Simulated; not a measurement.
# TbAuO3: what a guessed cell relaxes into, part 3 of 4

Aim: relax a trial structure of TbAuO3 and see where it ends.

DFT PBE, scalar-relativistic, plane waves, PAW; 4f electrons in the core of a trivalent norm-conserving potential.

### 6 Full relaxation

The end of the coarse run is made exact in the group found at a tolerance of 0.06 Å and reduced to its primitive cell.

File input.yaml:

```yaml
crystal:
  lattice:
    - [4.0524567418, 0.0, 0.0]
    - [0.0, 4.0524567418, 0.0]
    - [0.0, 0.0, 4.2409447588]
  atoms:
    - { symbol: Tb, position: [0.5, 0.5, 0.5] }
    - { symbol: Au, position: [0.0, 0.0, 0.0] }
    - { symbol: O, position: [0.0, 0.0, 0.5] }
    - { symbol: O, position: [0.5, 0.0, 0.0] }
    - { symbol: O, position: [0.0, 0.5, 0.0] }
basis:
  ecutwfc: 690
kpoints:
  mp_grid: { grid: [10, 10, 10] }
hamiltonian:
  xc: pbe
  pseudopotentials:
    kind: paw
    paw: { Tb: "pseudopotentials/pbe/nc/lanthanide_3plus/Tb.nc.paw" }
scf:
  occupations: { method: gaussian, width: 0.1 }
output:
  forces: true
  stress: true
  eigenvalues: true
relax:
  adjacent_minimum: "off"
  f_tol: 0.01
  max_steps: 80
  cell: { stress_tol: 0.05 }
```

Command:

```
$ dft run input.yaml --threads 1 --pin off --max-ram 2560MiB --backend cpu --events-out ev --progress --plain --runs-dir out
```

The log of the run:

```text
Warning: RAYON_NUM_THREADS=1 ignored (pool sized by the plan → 1); use --threads N
Tb: read from a norm-conserving record beside PAW files; such a site has no one-centre terms, and under a hybrid no exact exchange with its core (scaled_semilocal), whatever hamiltonian.pseudopotentials.frozen_core_exchange says
[... 10 set-up lines as earlier in the session ...]
Crystal: 5 atoms, lattice volume = 69.647 Å³
Basis set: ecut = 690 eV, 2875 PW (Γ), exchange–correlation on 72×72×80 points (8 copies of the dense FFT grid, shifted against one another)
Bands: 29, of which v1, the nominal top of the filled ones, is band 24 counted from 1 (23 counted from 0)
[... 1 set-up line as earlier in the session ...]
Space group: P4/mmm (ITA 123), of the structure as read, at distance tolerance 4.1e-5 Å
k-points: 126 of 1000
[... 6 set-up lines as earlier in the session ...]
Initial density: superposition of atomic densities (chi_scale 0.1, normalization cell, long waves kept (reshape's long-wave potential 0.04 eV rms))
[... 2 set-up lines as earlier in the session ...]
SCF iter   1: F=—  HF=-16012.918350 eV  |F-HF|=—  |Δ(HF+E_count)|=         —  Δρ=1.07e-1  dr2=1.01e1  ethr=3.10e-3  ⟨swp⟩=6.2  Hψ=14430  notcnv=0
preconditioner: auto → Kerker (q_TF=auto, 2.564 Å⁻¹)  [metal: Δε(μ)=0.033 eV  Ē_g=13.442 eV  σ=0.100 eV  W_gap=0.18  n_scr=18 (ndim 8)  ℏωp=27.4 eV  f_vac=0.000  D(μ)=0.65/eV (n_scr^D=0)]
SCF iter   2: F=—  HF=-16010.688117 eV  |F-HF|=—  |Δ(HF+E_count)|=    2.23e0  Δρ=4.53e-2  dr2=1.89e0  ethr=3.10e-3  ⟨swp⟩=3.0  Hψ=8622  notcnv=0  defer=81
SCF iter   3: F=—  HF=-16010.262462 eV  |F-HF|=—  |Δ(HF+E_count)|=   4.26e-1  Δρ=2.32e-2  dr2=8.09e-1  ethr=3.10e-3  ⟨swp⟩=3.0  Hψ=5943  notcnv=0  defer=84
SCF iter   4: F=—  HF=-16010.002716 eV  |F-HF|=—  |Δ(HF+E_count)|=   2.60e-1  Δρ=7.95e-3  dr2=4.01e-2  ethr=1.68e-3  ⟨swp⟩=3.5  Hψ=7304  notcnv=0  defer=84
SCF iter   5: F=—  HF=-16009.996218 eV  |F-HF|=—  |Δ(HF+E_count)|=   6.50e-3  Δρ=3.98e-3  dr2=1.06e-2  ethr=8.34e-5  ⟨swp⟩=2.4  Hψ=5927  notcnv=0  defer=85
SCF iter   6: F=—  HF=-16009.994767 eV  |F-HF|=—  |Δ(HF+E_count)|=   1.45e-3  Δρ=2.19e-3  dr2=3.27e-3  ethr=2.20e-5  ⟨swp⟩=2.2  Hψ=6104  notcnv=0  defer=84
SCF iter   7: F=—  HF=-16009.994272 eV  |F-HF|=—  |Δ(HF+E_count)|=   4.95e-4  Δρ=4.07e-4  dr2=1.10e-4  ethr=6.81e-6  ⟨swp⟩=2.3  Hψ=5313  notcnv=0  defer=84
SCF iter   8: F=—  HF=-16009.994304 eV  |F-HF|=—  |Δ(HF+E_count)|=   3.26e-5  Δρ=1.08e-4  dr2=1.16e-5  ethr=2.29e-7  ⟨swp⟩=2.3  Hψ=5526  notcnv=0  defer=84
SCF iter   9: F=—  HF=-16009.994300 eV  |F-HF|=—  |Δ(HF+E_count)|=   3.99e-6  Δρ=2.82e-5  dr2=9.32e-7  ethr=2.43e-8  ⟨swp⟩=2.6  Hψ=5805  notcnv=0  defer=84
SCF iter  10: F=-16009.994300 eV  HF=-16009.994300 eV  |F-HF|=2.89e-8  |Δ(HF+E_count)|=   2.33e-9  Δρ=8.54e-6  dr2=9.33e-8  ethr=2.08e-10  ⟨swp⟩=9.3  Hψ=19693  notcnv=0
the search or the solves at the SCF's close seem to have found levels that the self-consistency loop had missed (the run counts 1). By its estimate they hold under 1e-12 electrons; where the run keeps them, the occupations were computed again with them
SCF 1 converged in 10 iterations: F = -16009.994300 eV  dr2 = 9.33e-8
relax step   1: F+E_penalty+E_count = -16009.99430021 eV  Δ(F+E_penalty+E_count) = +0.000e0 eV  max|allowed force component| = 1.593e-28 eV/Å  Δτ_max = 0.0000 Å  P = +0.075 GPa  Ω = 69.647 Å³  (10 SCF iters, dr2 threshold 1.00e-7 eV, accepted)
Crystal: 5 atoms, lattice volume = 69.452 Å³
Basis set: ecut = 690 eV, 2865 PW (Γ), exchange–correlation on 72×72×80 points (8 copies of the dense FFT grid, shifted against one another)
[... 2 set-up lines as earlier in the session ...]
iter 1 solved again at ethr=8.19e-6 eV; its pass at ethr=3.10e-3 eV (dr2=3.93e-3 eV) is discarded
SCF iter   1: F=—  HF=-16010.022067 eV  |F-HF|=—  |Δ(HF+E_count)|=         —  Δρ=3.13e-3  dr2=3.95e-3  ethr=8.19e-6  ⟨swp⟩=2.7  Hψ=20489  notcnv=0
preconditioner: auto → Kerker (q_TF=auto, 2.565 Å⁻¹)  [metal: Δε(μ)=0.085 eV  Ē_g=12.131 eV  σ=0.100 eV  W_gap=0.45  n_scr=18 (ndim 8)  ℏωp=27.5 eV  f_vac=0.000  D(μ)=0.69/eV (n_scr^D=0)]
SCF iter   2: F=—  HF=-16010.021405 eV  |F-HF|=—  |Δ(HF+E_count)|=   6.63e-4  Δρ=1.25e-3  dr2=6.17e-4  ethr=8.19e-6  ⟨swp⟩=2.0  Hψ=5405  notcnv=0
SCF iter   3: F=—  HF=-16010.021342 eV  |F-HF|=—  |Δ(HF+E_count)|=   6.23e-5  Δρ=6.56e-4  dr2=1.59e-4  ethr=1.28e-6  ⟨swp⟩=2.0  Hψ=4778  notcnv=0
SCF iter   4: F=—  HF=-16010.021371 eV  |F-HF|=—  |Δ(HF+E_count)|=   2.91e-5  Δρ=2.63e-4  dr2=3.27e-5  ethr=3.32e-7  ⟨swp⟩=1.7  Hψ=3892  notcnv=0
SCF iter   5: F=—  HF=-16010.021376 eV  |F-HF|=—  |Δ(HF+E_count)|=   4.58e-6  Δρ=5.93e-5  dr2=2.76e-6  ethr=6.82e-8  ⟨swp⟩=2.4  Hψ=5862  notcnv=0
SCF iter   6: F=—  HF=-16010.021376 eV  |F-HF|=—  |Δ(HF+E_count)|=   4.02e-7  Δρ=3.31e-5  dr2=9.35e-7  ethr=1.04e-9  ⟨swp⟩=7.5  Hψ=16739  notcnv=0
SCF iter   7: F=-16010.021376 eV  HF=-16010.021376 eV  |F-HF|=5.41e-8  |Δ(HF+E_count)|=   1.37e-7  Δρ=9.31e-6  dr2=1.07e-7  ethr=1.04e-9  ⟨swp⟩=5.9  Hψ=14984  notcnv=0
SCF 2 converged in 7 iterations: F = -16010.021376 eV  dr2 = 1.07e-7
relax step   2: F+E_penalty+E_count = -16010.02137608 eV  Δ(F+E_penalty+E_count) = -2.708e-2 eV  max|allowed force component| = 2.414e-29 eV/Å  Δτ_max = 0.0000 Å  P = +0.299 GPa  Ω = 69.452 Å³  energy of the carried Pulay correction = +1.175e-5 eV  (7 SCF iters, dr2 threshold 5.00e-7 eV, accepted)
Crystal: 5 atoms, lattice volume = 69.740 Å³
Basis set: ecut = 690 eV, 2913 PW (Γ), exchange–correlation on 72×72×80 points (8 copies of the dense FFT grid, shifted against one another)
iter 1 solved again at ethr=6.04e-6 eV; its pass at ethr=3.10e-3 eV (dr2=2.90e-3 eV) is discarded
SCF iter   1: F=—  HF=-16010.030510 eV  |F-HF|=—  |Δ(HF+E_count)|=         —  Δρ=3.03e-3  dr2=2.86e-3  ethr=6.04e-6  ⟨swp⟩=2.3  Hψ=21131  notcnv=0
preconditioner: auto → Kerker (q_TF=auto, 2.564 Å⁻¹)  [metal: Δε(μ)=0.008 eV  Ē_g=12.102 eV  σ=0.100 eV  W_gap=0.05  n_scr=18 (ndim 8)  ℏωp=27.4 eV  f_vac=0.000  D(μ)=1.44/eV (n_scr^D=6)]
SCF iter   2: F=—  HF=-16010.029900 eV  |F-HF|=—  |Δ(HF+E_count)|=   6.10e-4  Δρ=1.40e-3  dr2=7.92e-4  ethr=5.97e-6  ⟨swp⟩=2.1  Hψ=5071  notcnv=0
SCF iter   3: F=—  HF=-16010.029760 eV  |F-HF|=—  |Δ(HF+E_count)|=   1.39e-4  Δρ=5.76e-4  dr2=1.38e-4  ethr=1.65e-6  ⟨swp⟩=2.3  Hψ=5262  notcnv=0
SCF iter   4: F=—  HF=-16010.029812 eV  |F-HF|=—  |Δ(HF+E_count)|=   5.14e-5  Δρ=1.60e-4  dr2=1.82e-5  ethr=2.88e-7  ⟨swp⟩=2.5  Hψ=5545  notcnv=0
SCF iter   5: F=—  HF=-16010.029817 eV  |F-HF|=—  |Δ(HF+E_count)|=   5.11e-6  Δρ=1.25e-4  dr2=8.37e-6  ethr=3.79e-8  ⟨swp⟩=2.2  Hψ=5550  notcnv=0
SCF iter   6: F=-16010.029816 eV  HF=-16010.029816 eV  |F-HF|=1.43e-7  |Δ(HF+E_count)|=   6.03e-7  Δρ=2.53e-5  dr2=2.80e-7  ethr=1.04e-9  ⟨swp⟩=5.0  Hψ=16921  notcnv=0
the search or the solves at the SCF's close seem to have found levels that the self-consistency loop had missed (the run counts 2). By its estimate they hold under 1e-12 electrons; where the run keeps them, the occupations were computed again with them
SCF 3 converged in 6 iterations: F = -16010.029816 eV  dr2 = 2.80e-7
relax step   3: F+E_penalty+E_count = -16010.02981634 eV  Δ(F+E_penalty+E_count) = -8.440e-3 eV  max|allowed force component| = 1.183e-29 eV/Å  Δτ_max = 0.0000 Å  P = -0.382 GPa  Ω = 69.740 Å³  energy of the carried Pulay correction = -2.022e-6 eV  (6 SCF iters, dr2 threshold 5.00e-7 eV, accepted)
Crystal: 5 atoms, lattice volume = 69.229 Å³
Basis set: ecut = 690 eV, 2897 PW (Γ), exchange–correlation on 72×72×80 points (8 copies of the dense FFT grid, shifted against one another)
iter 1 solved again at ethr=3.54e-6 eV; its pass at ethr=3.10e-3 eV (dr2=1.70e-3 eV) is discarded
SCF iter   1: F=—  HF=-16010.030633 eV  |F-HF|=—  |Δ(HF+E_count)|=         —  Δρ=2.08e-3  dr2=1.55e-3  ethr=3.54e-6  ⟨swp⟩=2.7  Hψ=20676  notcnv=0
preconditioner: auto → Kerker (q_TF=auto, 2.567 Å⁻¹)  [metal: Δε(μ)=0.006 eV  Ē_g=12.156 eV  σ=0.100 eV  W_gap=0.03  n_scr=18 (ndim 8)  ℏωp=27.5 eV  f_vac=0.000  D(μ)=1.56/eV (n_scr^D=6)]
SCF iter   2: F=—  HF=-16010.030287 eV  |F-HF|=—  |Δ(HF+E_count)|=   3.47e-4  Δρ=9.05e-4  dr2=3.09e-4  ethr=3.24e-6  ⟨swp⟩=2.0  Hψ=5045  notcnv=0
SCF iter   3: F=—  HF=-16010.030293 eV  |F-HF|=—  |Δ(HF+E_count)|=   6.52e-6  Δρ=3.29e-4  dr2=5.56e-5  ethr=6.44e-7  ⟨swp⟩=2.6  Hψ=5954  notcnv=0
SCF iter   4: F=—  HF=-16010.030287 eV  |F-HF|=—  |Δ(HF+E_count)|=   5.74e-6  Δρ=1.07e-4  dr2=8.28e-6  ethr=1.16e-7  ⟨swp⟩=2.2  Hψ=5451  notcnv=0
SCF iter   5: F=—  HF=-16010.030289 eV  |F-HF|=—  |Δ(HF+E_count)|=   2.02e-6  Δρ=9.50e-5  dr2=4.18e-6  ethr=1.73e-8  ⟨swp⟩=2.3  Hψ=5421  notcnv=0
SCF iter   6: F=-16010.030289 eV  HF=-16010.030289 eV  |F-HF|=4.86e-8  |Δ(HF+E_count)|=   3.53e-7  Δρ=1.60e-5  dr2=8.87e-8  ethr=1.04e-9  ⟨swp⟩=4.4  Hψ=15856  notcnv=0
the search or the solves at the SCF's close seem to have found levels that the self-consistency loop had missed (the run counts 1). By its estimate they hold under 1e-12 electrons; where the run keeps them, the occupations were computed again with them
SCF 4 converged in 6 iterations: F = -16010.030289 eV  dr2 = 8.87e-8
relax step   4: F+E_penalty+E_count = -16010.03028911 eV  Δ(F+E_penalty+E_count) = -4.728e-4 eV  max|allowed force component| = 2.682e-29 eV/Å  Δτ_max = 0.0000 Å  P = +0.759 GPa  Ω = 69.229 Å³  energy of the carried Pulay correction = +2.542e-5 eV  (6 SCF iters, dr2 threshold 5.00e-7 eV, accepted)
Crystal: 5 atoms, lattice volume = 69.561 Å³
iter 1 solved again at ethr=5.82e-7 eV; its pass at ethr=3.10e-3 eV (dr2=2.79e-4 eV) is discarded
SCF iter   1: F=—  HF=-16010.031030 eV  |F-HF|=—  |Δ(HF+E_count)|=         —  Δρ=6.43e-4  dr2=2.65e-4  ethr=5.82e-7  ⟨swp⟩=2.7  Hψ=17984  notcnv=0
preconditioner: auto → Kerker (q_TF=auto, 2.565 Å⁻¹)  [metal: Δε(μ)=0.019 eV  Ē_g=12.121 eV  σ=0.100 eV  W_gap=0.10  n_scr=18 (ndim 8)  ℏωp=27.4 eV  f_vac=0.000  D(μ)=1.55/eV (n_scr^D=6)]
SCF iter   2: F=—  HF=-16010.031066 eV  |F-HF|=—  |Δ(HF+E_count)|=   3.62e-5  Δρ=1.81e-4  dr2=9.56e-6  ethr=5.52e-7  ⟨swp⟩=2.2  Hψ=5530  notcnv=0
SCF iter   3: F=—  HF=-16010.031066 eV  |F-HF|=—  |Δ(HF+E_count)|=   1.06e-7  Δρ=9.44e-5  dr2=3.77e-6  ethr=1.04e-9  ⟨swp⟩=7.3  Hψ=17029  notcnv=0
SCF iter   4: F=-16010.031066 eV  HF=-16010.031066 eV  |F-HF|=4.80e-8  |Δ(HF+E_count)|=   6.73e-7  Δρ=2.91e-5  dr2=4.05e-7  ethr=1.04e-9  ⟨swp⟩=3.9  Hψ=15104  notcnv=0
SCF 5 converged in 4 iterations: F = -16010.031066 eV  dr2 = 4.05e-7
relax step   5: F+E_penalty+E_count = -16010.03106639 eV  Δ(F+E_penalty+E_count) = -7.773e-4 eV  max|allowed force component| = 1.728e-29 eV/Å  Δτ_max = 0.0000 Å  P = +0.011 GPa  Ω = 69.561 Å³  energy of the carried Pulay correction = +8.028e-6 eV  (4 SCF iters, dr2 threshold 5.00e-7 eV, accepted)
Basis set: ecut = 690 eV, 2897 PW (Γ), exchange–correlation on 72×72×72 points (8 copies of the dense FFT grid, shifted against one another)
[... 1 set-up line as earlier in the session ...]
iter 1 solved again at ethr=6.05e-8 eV; its pass at ethr=3.10e-3 eV (dr2=2.90e-5 eV) is discarded
SCF iter   1: F=—  HF=-16010.030134 eV  |F-HF|=—  |Δ(HF+E_count)|=         —  Δρ=2.94e-4  dr2=1.17e-6  ethr=6.05e-8  ⟨swp⟩=5.0  Hψ=27395  notcnv=0
preconditioner: auto → Kerker (q_TF=auto, 2.565 Å⁻¹)  [metal: Δε(μ)=0.018 eV  Ē_g=12.123 eV  σ=0.100 eV  W_gap=0.10  n_scr=18 (ndim 8)  ℏωp=27.4 eV  f_vac=0.000  D(μ)=1.55/eV (n_scr^D=6)]
SCF iter   2: F=—  HF=-16010.030903 eV  |F-HF|=—  |Δ(HF+E_count)|=   7.69e-4  Δρ=1.49e-4  dr2=4.04e-7  ethr=2.45e-9  ⟨swp⟩=2.5  Hψ=5634  notcnv=0
SCF iter   3: F=—  HF=-16010.031103 eV  |F-HF|=—  |Δ(HF+E_count)|=   2.00e-4  Δρ=1.49e-5  dr2=9.69e-8  ethr=8.41e-10  ⟨swp⟩=2.5  Hψ=5749  notcnv=0
SCF iter   4: F=—  HF=-16010.031103 eV  |F-HF|=—  |Δ(HF+E_count)|=   2.38e-7  Δρ=7.23e-6  dr2=6.96e-9  ethr=2.02e-10  ⟨swp⟩=2.5  Hψ=5493  notcnv=0
SCF iter   5: F=—  HF=-16010.031103 eV  |F-HF|=—  |Δ(HF+E_count)|=   3.84e-7  Δρ=1.45e-6  dr2=9.34e-10  ethr=1.45e-11  ⟨swp⟩=2.3  Hψ=5925  notcnv=0
SCF iter   6: F=—  HF=-16010.031103 eV  |F-HF|=—  |Δ(HF+E_count)|=   4.99e-9  Δρ=6.10e-7  dr2=2.16e-10  ethr=1.95e-12  ⟨swp⟩=2.2  Hψ=5545  notcnv=0
SCF iter   7: F=—  HF=-16010.031103 eV  |F-HF|=—  |Δ(HF+E_count)|=  6.55e-11  Δρ=3.08e-7  dr2=6.07e-11  ethr=1.00e-12  ⟨swp⟩=2.1  Hψ=4875  notcnv=0
SCF iter   8: F=-16010.031103 eV  HF=-16010.031103 eV  |F-HF|=1.27e-11  |Δ(HF+E_count)|=  7.28e-12  Δρ=9.57e-8  dr2=9.06e-12  ethr=1.00e-12  ⟨swp⟩=5.3  Hψ=13188  notcnv=0
SCF 6 converged in 8 iterations: F = -16010.031103 eV  dr2 = 9.06e-12
relax step   6: F+E_penalty+E_count = -16010.03110346 eV  Δ(F+E_penalty+E_count) = -3.707e-5 eV  max|allowed force component| = 7.060e-30 eV/Å  Δτ_max = 0.0000 Å  P = +0.013 GPa  Ω = 69.561 Å³  stress off target by 1.73e-2 GPa  SCF on the basis re-selected at this cell (its energy is not comparable with the rows above)  (8 SCF iters)
basis re-selected at this cell: Δ(F+E_penalty+E_count) = -3.707e-5 eV, ΔP = +0.002 GPa vs the last step (what re-selecting the basis moved, of the pressure what is left beyond the Pulay correction that the steps carried, after the strain that the cell walked since its last selection, with what the two solves' SCF thresholds leave and, on support functions, any second-order correction that the steps lacked; it is no measure of the basis error at this ecutwfc). The dense FFT grid was sized anew with the basis: this SCF ran on 36×36×36 points, the steps before it on 36×36×40, so part of this shift can come from that change (see relax.cell in the input reference). This SCF's stress stands 1.73e-2 GPa from its target on what of the cell is left free (relax.cell.stress_tol is 5.00e-2 GPa) and its largest allowed force component is 7.06e-30 eV/Å (relax.f_tol is 1.00e-2 eV/Å): within both
SCF converged after 8 iterations
Free energy (F): -16010.031103 eV
Harris-Foulkes:  -16010.031103 eV  (|F-HF|=1.27e-11)
Internal energy: -16010.023334 eV  (E = F + TS)
E sigma→0 (E₀):  -16010.027219 eV
Entropy (-TS):   -0.007769 eV (-1.554 meV/atom)
Fermi energy:    13.208142 eV
--- Per-component energies (eV) ---
  E_band       = -412.697987
  E_kinetic    = 1398.006873
  E_local      = -4122.893044  (includes V_loc(G=0)·N_el)
  E_nonlocal   = 251.353353
  E_hartree    = 1638.968135
  E_xc         = -740.243898
  E_vxc        = -751.881053  (∫ρ·V_xc dr)
  E_paw        = -10178.793560  (= ΣΔE_a)
  E_vpaw       = -465.221180  (= ΣTr[D̂ρ^β])
  E_aug_tail   = 0.000659  (compensation charges beyond the density's cutoff)
  E_ewald      = -4256.421851
  E_smearing   = -0.007769  (= −TS)
  E_closure    = -0.000000  (closes the sum)
  Σ components = -16010.031103   (vs F -16010.031103, Δ=0.00e0)
--- Forces (eV/Å), atoms counted from 1 ---
  atom   1  Tb     0.00000000     0.00000000     0.00000000
  atom   2  Au     0.00000000     0.00000000     0.00000000
  atom   3  O     -0.00000000     0.00000000     0.00000000
  atom   4  O      0.00000000    -0.00000000     0.00000000
  atom   5  O     -0.00000000     0.00000000     0.00000000
  max |Σ_I F_I| component: 1.20e-29 eV/Å
--- Stress (GPa, compression-positive) ---
        0.017277      -0.000000       0.000000
       -0.000000       0.017277       0.000000
        0.000000       0.000000       0.003945
  P = ⅓ Tr σ = 0.0128 GPa (0.128 kbar)
--- Band table (eV; the first three rows and the last of 126) ---
  k-point 0: bands = ["-93.3218", "-44.8017", "-44.8017", "-44.8011", "-35.3026", "-11.7574", "-11.7573", "-11.7573", "-6.7868", "-5.7562", "-5.7554", "7.3030", "7.3030", "7.3030", "8.1549", "8.1552", "8.1552", "9.6072", "9.6075", "9.6075", "9.9406", "9.9406", "9.9409", "10.1388", "10.1394", "13.3440", "13.3451", "13.5235", "15.2597"]
  k-point 1: bands = ["-93.3218", "-44.8017", "-44.8017", "-44.8012", "-35.3023", "-11.7705", "-11.7565", "-11.7565", "-6.7426", "-5.7533", "-5.7403", "6.9247", "7.2675", "7.2675", "8.0127", "8.0127", "8.1613", "9.2547", "9.4874", "9.7035", "9.7035", "10.0237", "10.0237", "10.1410", "10.9685", "13.4658", "13.5258", "13.8225", "15.2432"]
  k-point 2: bands = ["-93.3218", "-44.8016", "-44.8016", "-44.8016", "-35.3017", "-11.8042", "-11.7543", "-11.7543", "-6.6237", "-5.7459", "-5.7013", "6.0875", "7.1647", "7.1647", "7.7559", "7.7559", "8.1781", "8.6975", "9.2136", "9.7059", "9.7059", "10.1434", "10.3927", "10.3927", "11.7637", "13.7980", "13.9693", "14.6048", "15.1994"]
  k-point 125: bands = ["-93.3218", "-44.8029", "-44.8029", "-44.8024", "-35.2950", "-11.8226", "-11.8226", "-11.8226", "-5.5578", "-5.5578", "-5.5571", "4.2765", "4.5207", "4.5226", "5.7402", "5.7412", "5.7412", "10.5819", "10.5819", "10.5822", "11.4004", "11.4004", "11.4010", "14.4190", "14.4190", "14.4193", "16.0222", "16.0229", "16.0350"]
--- Relaxed structure (5 steps of the walk, 5 accepted, 1 SCFs on fresh bases) ---
  F+E_penalty+E_count = -16010.03110346 eV   max|allowed force component| = 7.060e-30 eV/Å   (the final SCF, on the basis selected at the relaxed cell)
  cell:  # Å, volume = 69.5611 Å³
    - [4.112462974228551, 4.74240986114001e-33, -6.639378871036234e-33]
    - [4.83725805836281e-33, 4.112462974228551, -2.0866603389016043e-33]
    - [-6.948189147950948e-33, -2.1837151613196255e-33, 4.113032595073365]
  atoms:
    - { symbol: Tb, position: [0.5, 0.5, 0.4999999999999999] }
    - { symbol: Au, position: [4.508469977719574e-34, 3.000015434722295e-35, 4.5412757154898406e-36] }
    - { symbol: O, position: [-1.2551797250770039e-33, 2.517339684086276e-35, 0.4999999999999999] }
    - { symbol: O, position: [0.5, -8.28717134938139e-35, -2.951829215068393e-35] }
    - { symbol: O, position: [2.3921224557001324e-34, 0.5, 4.5412757154898613e-36] }
```

Run time: 3.5 min. Hardware: 1 thread of Arm Neoverse V1, shared host; peak memory 0.58 GiB.

Relaxation path:

| step | E - E(step 1) (eV/cell) | largest force component (eV/Å) | pressure (GPa) | volume (Å³) |
| --- | --- | --- | --- | --- |
| 1 | 0.0000 | 0.0000 | 0.07 | 69.65 |
| 2 | -0.0271 | 0.0000 | 0.30 | 69.45 |
| 3 | -0.0355 | 0.0000 | -0.38 | 69.74 |
| 4 | -0.0360 | 0.0000 | 0.76 | 69.23 |
| 5 | -0.0368 | 0.0000 | 0.01 | 69.56 |
| 6 | -0.0368 | 0.0000 | 0.01 | 69.56 |

Step 1 is the start. Step 6 repeats the geometry before it on a plane-wave basis chosen anew for that cell, so its energy need not be comparable with the rows above.

|  | before | after | change |
| --- | --- | --- | --- |
| a (Å) | 4.052 | 4.112 | +1.5 % |
| b (Å) | 4.052 | 4.112 | +1.5 % |
| c (Å) | 4.241 | 4.113 | -3.0 % |
| volume (Å³/atom) | 13.93 | 13.91 | -0.1 % |
| shortest distance (Å) | 2.026 | 2.056 | +1.5 % |
| space group (0.01 Å) | P4/mmm | Pm-3m | changed |

### 7 Changing settings: starting moments, spin_polarized true, ecutwfc left out

File input.yaml:

```yaml
crystal:
  lattice:
    - [4.1124629742, 0.0, 0.0]
    - [0.0, 4.1124629742, 0.0]
    - [0.0, 0.0, 4.1130325951]
  atoms:
    - { symbol: Tb, position: [0.5, 0.5, 0.5], spin: 0.2 }
    - { symbol: Au, position: [0.0, 0.0, 0.0], spin: 0.2 }
    - { symbol: O, position: [0.0, 0.0, 0.5], spin: 0.2 }
    - { symbol: O, position: [0.5, 0.0, 0.0], spin: 0.2 }
    - { symbol: O, position: [0.0, 0.5, 0.0], spin: 0.2 }
kpoints:
  mp_grid: { grid: [10, 10, 10] }
hamiltonian:
  xc: pbe
  pseudopotentials:
    kind: paw
    paw: { Tb: "pseudopotentials/pbe/nc/lanthanide_3plus/Tb.nc.paw" }
scf:
  occupations: { method: gaussian, width: 0.1 }
output:
  forces: true
  eigenvalues: true
  stress: true
magnetization:
  spin_polarized: true
```

Command:

```
$ dft run input.yaml --threads 1 --pin off --max-ram 2560MiB --backend cpu --events-out ev --progress --plain --runs-dir out
```

The log of the run (excerpt; [...] marks lines left out):

```text
Warning: RAYON_NUM_THREADS=1 ignored (pool sized by the plan → 1); use --threads N
Tb: read from a norm-conserving record beside PAW files; such a site has no one-centre terms, and under a hybrid no exact exchange with its core (scaled_semilocal), whatever hamiltonian.pseudopotentials.frozen_core_exchange says
[...]
[... 3 set-up lines as earlier in the session ...]
[...]
WARN: the starting moments were not kept: the SCF closed with an absolute magnetisation of 4.8e-6 μB, where they sum to 1 μB in size (5 sites). That is at most 0.1 of that sum. Measured as dr2_m measures the in/out step, that magnetisation stands 4.9e-12 eV from none, at or under the [...]
Entropy (-TS):   -0.007769 eV (-1.554 meV/atom)
Fermi energy:    13.208126 eV
[...]
--- Forces (eV/Å), atoms counted from 1 ---
  atom   1  Tb     0.00000000     0.00000000     0.00000000
  atom   2  Au    -0.00000000    -0.00000000     0.00000000
  atom   3  O     -0.00000000     0.00000000     0.00000000
  atom   4  O      0.00000000     0.00000000     0.00000000
  atom   5  O      0.00000000    -0.00000000     0.00000000
[...]
--- Stress (GPa, compression-positive) ---
        0.017428       0.000000       0.000000
        0.000000       0.017428       0.000000
        0.000000       0.000000       0.004089
  P = ⅓ Tr σ = 0.0130 GPa (0.130 kbar)
--- Band table (eV; the first three rows and the last of 252) ---
[...]
```

It took 1.7 min on 1 thread of Arm Neoverse V1, shared host; peak memory 0.85 GiB.

| run | ending | energy change | pressure (GPa) | gap (eV) | force (eV/Å) | cycles | time |
| --- | --- | --- | --- | --- | --- | --- | --- |
| step 6 | converged | 0 | 0.0 | 0.00 | 0.00 | - | 3.5 min |
| variant | converged | 0.0 meV/atom | 0.0 | 0.00 | 0.00 | 15 | 1.7 min |

With the changed spin polarisation and cutoff the energy stays within 0.5 meV/atom: no moment survives, so both runs end on the same non-magnetic state.

(Part 3 of 4 ends here.)
